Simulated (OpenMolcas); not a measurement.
# C2H6BFO (SMILES COB(C)F), step by step

Aim: the energy (HF/ANO-RCC-MB), then a single-point energy (CASSCF(2,2)/ANO-RCC-VDZP), then an energy scan (CASPT2(2,2)/ANO-RCC-VDZP), then the energy along one coordinate (SC-NEVPT2(2,2)/ANO-RCC-VDZP), then an energy scan (MC-PDFT[tPBE](2,2)/ANO-RCC-VDZP) of C2H6BFO. 

The calculation is run with OpenMolcas 26.06.

### 1 The structure to begin with

C2H6BFO: 11 atoms, total charge 0, spin state singlet. As SMILES, `COB(C)F`. The coordinates come from a PBE0-D4/def2-TZVP relaxation. This is one conformer, not always the lowest.

Bond lengths: C1–O2 1.408 Å, O2–B3 1.348 Å, B3–C4 1.569 Å, B3–F5 1.335 Å, C1–H6 1.092 Å, C1–H7 1.092 Å, C1–H8 1.093 Å, C4–H9 1.094 Å, C4–H10 1.090 Å, C4–H11 1.094 Å. Some angles: C1–O2–B3 123.8°, O2–B3–C4 126.0°, O2–B3–F5 114.4°, C4–B3–F5 119.6°, O2–C1–H6 109.0°, O2–C1–H7 108.9°, O2–C1–H8 112.4°, B3–C4–H9 111.5°, B3–C4–H10 111.3°, B3–C4–H11 111.4°.

### 2 The energy at HF/ANO-RCC-MB (DKH2) (run 1)

struct.xyz reads:

```xyz
11

C     -1.364400     0.711100     0.538500
O     -0.241000     1.227800    -0.135300
B      0.818600     0.482700    -0.508900
C      0.993200    -1.057900    -0.270600
F      1.779200     1.165200    -1.136000
H     -1.458500     1.207100     1.506900
H     -2.259100     0.924300    -0.050000
H     -1.294000    -0.367700     0.698100
H      0.947600    -1.307000     0.794000
H      1.947400    -1.412800    -0.660100
H      0.196300    -1.629800    -0.756000
```

step1.input reads:

```
* C2H6BFO Hartree-Fock
>>> EXPORT MOLCAS_PRINT=2
&gateway
coord=struct.xyz
basis=ANO-RCC-MB
group=NoSym
&seward
&scf
prorbitals=0
&localisation
occupied
freeze
pipek-mezey
&localisation
fileorb=$Project.LocOrb
virtual
pipek-mezey
```

On the command line:

```
$ export MOLCAS_MEM=1860
$ pymolcas step1.input > step1.log
```

Output (excerpt; [...] marks lines left out):

```text
--- Start Module: gateway ---
[...]
--- Stop Module: gateway /rc=_RC_ALL_IS_WELL_ ---
[...]
      Basis functions           31
[...]
       Convergence after  10 Iterations
[...]
::    Total SCF energy                               -278.2630852198
[...]
      Total spin, S                                     0.0000000000
[...]
      Total electronic charge=   40.000000
      Total            charge=   -0.000000
[...]
      Dipole Moment (debye):
      Origin of the operator (angstrom)=    0.4283    0.5302   -0.3233
                   X= -1.9837E+00               Y= -2.2862E+00               Z=  1.4784E+00           Total=  3.3686E+00
      Quadrupole Moment (debye*angstrom):
[...]
--- Start Module: localisation ---
[...]
--- Stop Module: localisation /rc=_RC_ALL_IS_WELL_ ---
--- Start Module: localisation ---
[...]
--- Stop Module: localisation /rc=_RC_ALL_IS_WELL_ ---
[...]
```

Wall time 4.2 s (1 thread of Arm Neoverse V1, shared host); peak memory 0.38 GiB.

### 3 The energy at CASSCF(2,2)/ANO-RCC-VDZP (DKH2, RICD fitting) (run 2)

struct.xyz is that of step 2.

step2.inp reads:

```
* C2H6BFO CASSCF
>>> EXPORT MOLCAS_PRINT=2
&gateway
coord
struct.xyz
basis
ANO-RCC-MB
group
NoSym
&seward
&rasscf
fileorb
$CurrDir/step1.LocOrb
alter
2
1 10 20
1 21 31
spin
1
nactel
2 0 0
inactive
19
ras2
2
orblisting
Nothing
>>> COPY $Project.RunFile RUNFIL1
>>> COPY $Project.RasOrb INPORB
&gateway
coord
struct.xyz
basis
ANO-RCC-VDZP
group
NoSym
ricd
&seward
>>> COPY $Project.RunFile RUNFIL2
&expbas
&rasscf
fileorb
$Project.ExpOrb
spin
1
nactel
2 0 0
inactive
19
ras2
2
orblisting
Nothing
```

On the command line:

```
$ export MOLCAS_MEM=1860
$ pymolcas step2.inp > step2.log
```

Output (excerpt; [...] marks lines left out):

```text
--- Start Module: gateway ---
[...]
      Basis functions           31
[...]
      Number of active orbitals                  2
[...]
      Spin quantum number                      0.0
[...]
      Active orbitals                            2
[...]
      Number of CSFs                             3
[...]
      Number of root(s) required                 1
[...]
      Convergence after 14 iterations
[...]
      printout of CI-coefficients larger than  0.05 for root  1
      energy=    -278.273120
      conf/sym  11     Coeff  Weight
             1  20   0.99766 0.99533
             3  02  -0.06834 0.00467
      Natural orbitals and occupation numbers for root  1
      sym 1:   1.990658   0.009342
      ************************************************************************************************************************
      *                                                    Final results                                                     *
[...]
::    RASSCF root number  1 Total energy:   -278.27311977
[...]
      Basis functions          100
[...]
      Convergence after 16 iterations
[...]
::    RASSCF root number  1 Total energy:   -278.62837970
[...]
      Total electronic charge=   40.000000
      Total            charge=   -0.000000
[...]
```

Run time: 14 s. Hardware: 1 thread of Arm Neoverse V1, shared host; peak memory 0.38 GiB.

### 4 An energy scan at CASPT2(2,2)/ANO-RCC-VDZP (DKH2, RICD fitting, ipea shift 0.25 Eh, pt2 variant SS) (run 3)

step3.input reads:

```
>>> COPY $CurrDir/step2.RasOrb $Project.RasOrb
>>> ForEach K in (1, 2, 3, 4, 5, 6, 7, 8, 9)
&GATEWAY
Coord=$CurrDir/point$K.xyz
Basis=ANO-RCC-VDZP
Group=NoSym
RICD
&SEWARD
&RASSCF
FileOrb=$Project.RasOrb
Spin=1
Nactel=2 0 0
Inactive=19
Ras2=2
OrbListing=Nothing
&CASPT2
Imaginary=0.2
Frozen=5
>>> EndDo
```

On the command line:

```
$ export MOLCAS_MEM=1860
$ pymolcas step3.input > step3.log
```

Output:

```text
--- Start Module: gateway ---

                                              &GATEWAY

                       available to each process: 1.9 GB of memory, 1 thread

++    Symmetry information:
      ---------------------

                    Character Table for C1

                             E
                    a        1  x, y, xy, Rz, z, xz, Ry, yz, Rx, I
--

++    Basis set information:
      ----------------------

      Basis set label: C.ANO-RCC...3S2P1D.

      Electronic valence basis set:
      ------------------
      Associated Effective Charge   6.000000 au
      Associated Actual Charge      6.000000 au
      Nuclear Model: Point charge

      Shell  nPrim  nBasis  Cartesian Spherical Contaminant
         s      14       3        X
         p       9       2        X
         d       4       1                 X

      Basis set label: O.ANO-RCC...3S2P1D.

      Electronic valence basis set:
      ------------------
      Associated Effective Charge   8.000000 au
      Associated Actual Charge      8.000000 au
      Nuclear Model: Point charge

      Shell  nPrim  nBasis  Cartesian Spherical Contaminant
         s      14       3        X
         p       9       2        X
         d       4       1                 X

      Basis set label: B.ANO-RCC...3S2P1D.

      Electronic valence basis set:
      ------------------
      Associated Effective Charge   5.000000 au
      Associated Actual Charge      5.000000 au
      Nuclear Model: Point charge

      Shell  nPrim  nBasis  Cartesian Spherical Contaminant
         s      14       3        X
         p       9       2        X
         d       5       1                 X

      Basis set label: C.ANO-RCC...3S2P1D.

      Electronic valence basis set:
      ------------------
      Associated Effective Charge   6.000000 au
      Associated Actual Charge      6.000000 au
      Nuclear Model: Point charge

      Shell  nPrim  nBasis  Cartesian Spherical Contaminant
         s      14       3        X
         p       9       2        X
         d       4       1                 X

      Basis set label: F.ANO-RCC...3S2P1D.

      Electronic valence basis set:
      ------------------
      Associated Effective Charge   9.000000 au
      Associated Actual Charge      9.000000 au
      Nuclear Model: Point charge

      Shell  nPrim  nBasis  Cartesian Spherical Contaminant
         s      14       3        X
         p       9       2        X
         d       4       1                 X

      Basis set label: H.ANO-RCC...2S1P.

      Electronic valence basis set:
      ------------------
      Associated Effective Charge   1.000000 au
      Associated Actual Charge      1.000000 au
      Nuclear Model: Point charge

      Shell  nPrim  nBasis  Cartesian Spherical Contaminant
         s       8       2        X
         p       4       1        X
--

++    Molecular structure info:
      -------------------------

                    ************************************************
                    **** Cartesian Coordinates / bohr, angstrom ****
                    ************************************************

     Center  Label                x              y              z                     x              y              z
        1      C1              -2.377612       1.202633       0.946843             -1.258178       0.636406       0.501048
        2      O2              -0.254694       2.179055      -0.326454             -0.134778       1.153106      -0.172752
        3      B3               1.546930       0.912171      -0.961682              0.818600       0.482700      -0.508900
[... 7 lines of this table left out ...]
       11      H11              0.370953      -3.079876      -1.428633              0.196300      -1.629800      -0.756000

                    ***************************************
                    *    InterNuclear Distances / bohr    *
                    ***************************************

               1 C1            2 O2            3 B3            4 C4            5 F5            6 H6
    1 C1       0.000000
    2 O2       2.661103        0.000000
    3 B3       4.373656        2.292238        0.000000
    4 C4       5.520723        4.694156        2.964354        0.000000
[... 6 lines of this table left out ...]
   11 H11      5.615815        5.409490        4.187768        2.068134        6.112321        7.314118

               7 H7            8 H8            9 H9           10 H10          11 H11
    7 H7       0.000000
    8 H8       3.359429        0.000000
    9 H9       7.328842        4.360792        0.000000
   10 H10      8.915560        6.685306        3.340703        0.000000
   11 H11      6.576966        4.363793        3.311689        3.339332        0.000000

                    *******************************************
                    *    InterNuclear Distances / angstrom    *
                    *******************************************

               1 C1            2 O2            3 B3            4 C4            5 F5            6 H6
    1 C1       0.000000
    2 O2       1.408195        0.000000
    3 B3       2.314439        1.213000        0.000000
    4 C4       2.921441        2.484040        1.568668        0.000000
[... 6 lines of this table left out ...]
   11 H11      2.971761        2.862579        2.216071        1.094410        3.234501        3.870464

[... 171 lines left out ...]
                                         RASSCF iterations: Energy and convergence statistics
[... 21 lines left out ...]
      energy=    -278.608737
[... 11 lines left out ...]
++    Final optimization conditions:
[... 17 lines left out ...]
      Von Neumann Entropy (Root   1) =  0.06424
[... 98 lines left out ...]
 ###    WARNING: User changed nr of frozen orbitals.                         ###
[... 89 lines left out ...]
      Reference energy:        -278.6087366921
[... 277 lines left out ...]
      Nuclear repulsion energy =  171.58993301
[... 89 lines left out ...]
      printout of CI-coefficients larger than  0.05 for root  1
[... 9 lines left out ...]
      *                                                    Final results                                                     *
[... 19 lines left out ...]
::    RASSCF root number  1 Total energy:   -278.62896940
[... 87 lines left out ...]
      Spin density orbitals for root   1 are written to the SPDORB.1 file
[... 97 lines left out ...]
  FINAL CASPT2 RESULT:
[... 25 lines left out ...]
::    CASPT2 Root  1     Total energy:   -279.37027927
[... 340 lines left out ...]
      Note: transformation to natural orbitals
[... 8 lines left out ...]
      Natural orbitals and occupation numbers for root  1
[... 20 lines left out ...]
      Final state energy(ies):
[... 89 lines left out ...]
      Natural orbitals for root   1 are written to the RASORB.1 file
[... 72 lines left out ...]
 Compute H0 matrices for state    1
[... 35 lines left out ...]
      Reference weight:           0.82059
[... 346 lines left out ...]
      Convergence after 15 iterations
[... 12 lines left out ...]
      conf/sym  11     Coeff  Weight
[... 14 lines left out ...]
      RASSCF energy for state  1                   -278.58040130
[... 42 lines left out ...]
      Dipole Moment (debye):
[... 111 lines left out ...]
      Imaginary shift                            0.20
[... 51 lines left out ...]
      Total energy:            -279.3220047004
[... 223 lines left out ...]
      Convergence after 16 iterations
[... 12 lines left out ...]
      conf/sym  11     Coeff  Weight
[... 14 lines left out ...]
      RASSCF energy for state  1                   -278.52473835
[... 42 lines left out ...]
      Dipole Moment (debye):
[... 111 lines left out ...]
      Imaginary shift                            0.20
[... 50 lines left out ...]
      Total energy:            -279.2632686230
[... 340 lines left out ...]
                                         RASSCF iterations: Energy and convergence statistics
[... 21 lines left out ...]
      energy=    -278.473088
[... 11 lines left out ...]
++    Final optimization conditions:
[... 17 lines left out ...]
      Von Neumann Entropy (Root   1) =  0.43732
[... 96 lines left out ...]
 ###    WARNING: User changed nr of frozen orbitals.                         ###
[... 87 lines left out ...]
      Reference energy:        -278.4730876510
[... 275 lines left out ...]
      Nuclear repulsion energy =  144.14542490
[... 89 lines left out ...]
      printout of CI-coefficients larger than  0.05 for root  1
[... 9 lines left out ...]
      *                                                    Final results                                                     *
[... 19 lines left out ...]
::    RASSCF root number  1 Total energy:   -278.44404751
[... 85 lines left out ...]
      Spin density orbitals for root   1 are written to the SPDORB.1 file
[... 97 lines left out ...]
  FINAL CASPT2 RESULT:
[... 25 lines left out ...]
::    CASPT2 Root  1     Total energy:   -279.16326966
[... 335 lines left out ...]
      Note: transformation to natural orbitals
[... 8 lines left out ...]
      Natural orbitals and occupation numbers for root  1
[... 20 lines left out ...]
      Final state energy(ies):
[... 87 lines left out ...]
      Natural orbitals for root   1 are written to the RASORB.1 file
[... 72 lines left out ...]
 Compute H0 matrices for state    1
[... 32 lines left out ...]
      Reference weight:           0.82248
[... 347 lines left out ...]
      Convergence after 10 iterations
[... 12 lines left out ...]
      conf/sym  11     Coeff  Weight
[... 14 lines left out ...]
      RASSCF energy for state  1                   -278.43270090
[... 42 lines left out ...]
      Dipole Moment (debye):
[... 26 lines left out ...]
      Total       -0.0524  -0.2571   0.4214  -0.4304  -0.3372   0.0938   0.0957   0.1176   0.1208   0.1068

                   H11
      Nuclear      1.0000
      Electronic  -0.8789

      Total        0.1211
--

      Natural Bond Order analysis for root number:  1

++    Natural Bond Order analysis
      ---------------------------
      Based on LoProp computed density
      -------------------------------------------------------------------------------------
      Atom A       Atom B       Bond Order
      -------------------------------------------------------------------------------------
      NBO located      0.996 non-bonded electrons on atom C1
      NBO located      0.999 non-bonded electrons on atom O2
      NBO located      0.994 non-bonded electrons on atom B3
      NBO located      0.997 non-bonded electrons on atom C4
      NBO located      0.999 non-bonded electrons on atom F5
      The remaining   18.089 electrons are to be considered as diffuse
--

--

      Average orbitals are written to the RASORB file
      Natural orbitals for root   1 are written to the RASORB.1 file
      Spin density orbitals for root   1 are written to the SPDORB.1 file

--- Stop Module: rasscf /rc=_RC_ALL_IS_WELL_ ---
--- Module rasscf spent 3 seconds ---

--- Start Module: caspt2 ---

                                              &CASPT2

                       available to each process: 1.9 GB of memory, 1 thread

 ###############################################################################
 ###    WARNING: User changed nr of frozen orbitals.                         ###
 ###############################################################################

++    Wave function specifications:
      -----------------------------

      Number of closed shell electrons          28
      Number of electrons in active shells       2
      Max number of holes in RAS1 space          0
      Max number of electrons in RAS3 space      0
      Number of inactive orbitals               14
      Number of active orbitals                  2
      Number of secondary orbitals              79
      Spin quantum number                      0.0
      State symmetry                             1
      Number of CSFs                             3
      Number of CASSCF root(s) available         1
      CASPT2 state passed to geometry opt.       1
      A file JOBMIX will be created
      This is a CASSCF or RASSCF reference function
--

++    Orbital specifications:
      -----------------------

      Symmetry species                           1
                                                 a
      Frozen orbitals                            5
      Inactive orbitals                         14
      Active orbitals                            2
      Secondary orbitals                        79
      Deleted orbitals                           0
      Number of basis functions                100
--

++    CASPT2 specifications:
      ----------------------

      Type of calculation                        SS-CASPT2
      Fock operator                              state-specific
      IPEA shift                                 0.25
      Real shift                                 0.00
      Imaginary shift                            0.20
      The input orbitals will be transformed to quasi-canonical
--

--------------------------------------------------------------------------------
 Estimated memory requirements:
  POLY3 :                   250070
  RHS:                      949700
  SIGMA :                   913600
  PRPCTL:                        0
 Available workspace:    232482498

++ CASPT2 computation for group   1

********************************************************************************
 Multi-State initialization phase begins for group   1
--------------------------------------------------------------------------------
********************************************************************************
 Compute H0 matrices for state    1
--------------------------------------------------------------------------------
--------------------------------------------------------------------------------
 H0 matrices have been computed.

********************************************************************************
  CASPT2 EQUATION SOLUTION
--------------------------------------------------------------------------------

  Total nr of CASPT2 parameters:
   Before reduction:      840446
   After  reduction:      825762

 Variance of |WF0>:       2.7867397102

 The contributions to the second order correlation energy in atomic units.
-----------------------------------------------------------------------------------------------------------------------------
  IT.      VJTU        VJTI        ATVX        AIVX        VJAI        BVAT        BJAT        BJAI        TOTAL       RNORM
-----------------------------------------------------------------------------------------------------------------------------
   1     0.000000   -0.000020   -0.000000   -0.011515   -0.025273   -0.000043   -0.061476   -0.605967   -0.704294    0.001921
   2     0.000000   -0.000020   -0.000000   -0.011581   -0.025283   -0.000043   -0.061543   -0.605994   -0.704464    0.000305
   3     0.000000   -0.000020   -0.000000   -0.011584   -0.025283   -0.000043   -0.061544   -0.605993   -0.704467    0.000041
   4     0.000000   -0.000020   -0.000000   -0.011584   -0.025283   -0.000043   -0.061542   -0.605992   -0.704463    0.000003
-----------------------------------------------------------------------------------------------------------------------------

  FINAL CASPT2 RESULT:

      Reference energy:        -278.4327008975
      E2 (Non-variational):      -0.7044627505
      Shift correction:          -0.0030840599
      E2 (Variational):          -0.7075468104
      Total energy:            -279.1402477079
      Residual norm:              0.0000003265
      Reference weight:           0.82343

      Contributions to the CASPT2 correlation energy
      Active & Virtual Only:         -0.0000428954
      One Inactive Excited:          -0.0731252956
      Two Inactive Excited:          -0.6312945595

++ Denominators, etc.
--------------------------------------------------------------------------------------------------------------
 Report on small energy denominators, large coefficients, and large energy contributions.
CASE  SYMM ACTIVE-MIX  NON-ACTIVE INDICES          DENOMINATOR     RHS VALUE       COEFFICIENT     CONTRIBUTION
ATVX     1  Mu1.0001  Se1.022                       0.27747672      0.00000377     -0.00063319     -0.00000000
ATVX     1  Mu1.0001  Se1.023                       0.29631146      0.00000208      0.00053653      0.00000000
BJAIP    1  Se1.024 In1.012 Se1.052 In1.012         2.36712164      0.06559947     -0.02751633     -0.00180506
BJAIP    1  Se1.052 In1.012 Se1.052 In1.012         3.12312999      0.08276043     -0.02639097     -0.00218413
BJAIP    1  Se1.044 In1.019 Se1.044 In1.019         2.37955502      0.06339316     -0.02645390     -0.00167700
--

   (Skipping property calculation,
    use PROP keyword to activate)
--

  Total CASPT2 energies:
::    CASPT2 Root  1     Total energy:   -279.14024771

  A NEW JOBIPH FILE NAMED 'JOBMIX' IS PREPARED.
********************************************************************************
--- Stop Module: caspt2 /rc=_RC_ALL_IS_WELL_ ---
--- Module caspt2 spent 1 second ---

>>> END FOREACH

.##################.
.# Happy landing! #.
.##################.

    Timing: Wall=105.48 User=97.42 System=7.90
```

Run time: 1.8 min. Hardware: 1 thread of Arm Neoverse V1, shared host; peak memory 0.086 GiB.

The scan, from its lowest point:

```
B3–O2 (Å)  energy (kJ/mol)
    1.213             62.6
    1.348              0.0
    1.483             25.2
    1.685            126.7
    1.955            281.0
    2.292            436.2
    2.696            543.5
    3.236            591.0
    4.044            603.9
```

(Continued in part 2 of 3.)
